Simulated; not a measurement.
**A two-dimensional sheet of As of the honeycomb type: a line through a two-coordinate scan**

Program: an electronic-structure code. Level of theory: DFT LDA, scalar-relativistic, plane waves, PAW. These are calculated values, not measurements.

## 1. The structure to begin with

Symmetry: P6/mmm, No. 191, hexagonal system. Conventional cell: a = 3.407 Å, b = 3.407 Å, c = 28.000 Å, α = 90.00°, β = 90.00°, γ = 120.00°. As (site symmetry -6m2) is surrounded by 3 As at 1.97 Å.

Coordinates:

```xyz
2
Lattice="3.4070 0.0000 0.0000 -1.7035 2.9505 0.0000 0.0000 0.0000 28.0000" Properties=species:S:1:pos:R:3 pbc="T T T"
As    0.0000    1.9670   14.0000
As    1.7035    0.9835   14.0000
```


## 2. What is varied

Atoms count from 1 in the order of the input.

The lattice constant and the buckling of a sheet are varied, nothing relaxed.

First coordinate, lattice constant a of the sheet (both vectors scaled alike): 8 values from 3.294 to 3.689 Å. Second coordinate, buckling: height of As1 above As2: 8 values from 0.000 to 2.072 Å.

Nothing else is relaxed. Points are written as (first, second).

## 3. Grid point (3.407 Å, 0.000 Å)

Along c the cell is not periodic, so the sheet has no images above or below.

Input file input.yaml:

```yaml
crystal:
  lattice:
    - [3.407, 0.0, 0.0]
    - [-1.7035, 2.9505485507, 0.0]
    - [0.0, 0.0, 28.0]
  atoms:
    - { symbol: As, position: [0.3333333333, 0.6666666667, 0.5] }
    - { symbol: As, position: [0.6666666667, 0.3333333333, 0.5] }
  periodic: [true, true, false]
basis:
  ecutwfc: 420
kpoints:
  mp_grid: { grid: [9, 9, 1] }
hamiltonian:
  xc: lda
scf:
  occupations: { method: gaussian, width: 0.02 }
output:
  forces: true
  stress: true
  eigenvalues: true
```

The run is started by

```console
$ dft run input.yaml --threads 1 --pin off --max-ram 3072MiB --backend cpu --events-out ev --progress --plain --runs-dir out
```

Q: Estimate wall time and peak memory on 1 thread of Intel Xeon Platinum 8375C at 2.90GHz (Ice Lake), shared host.

About 5.8 s, with a peak of 0.47 GiB.
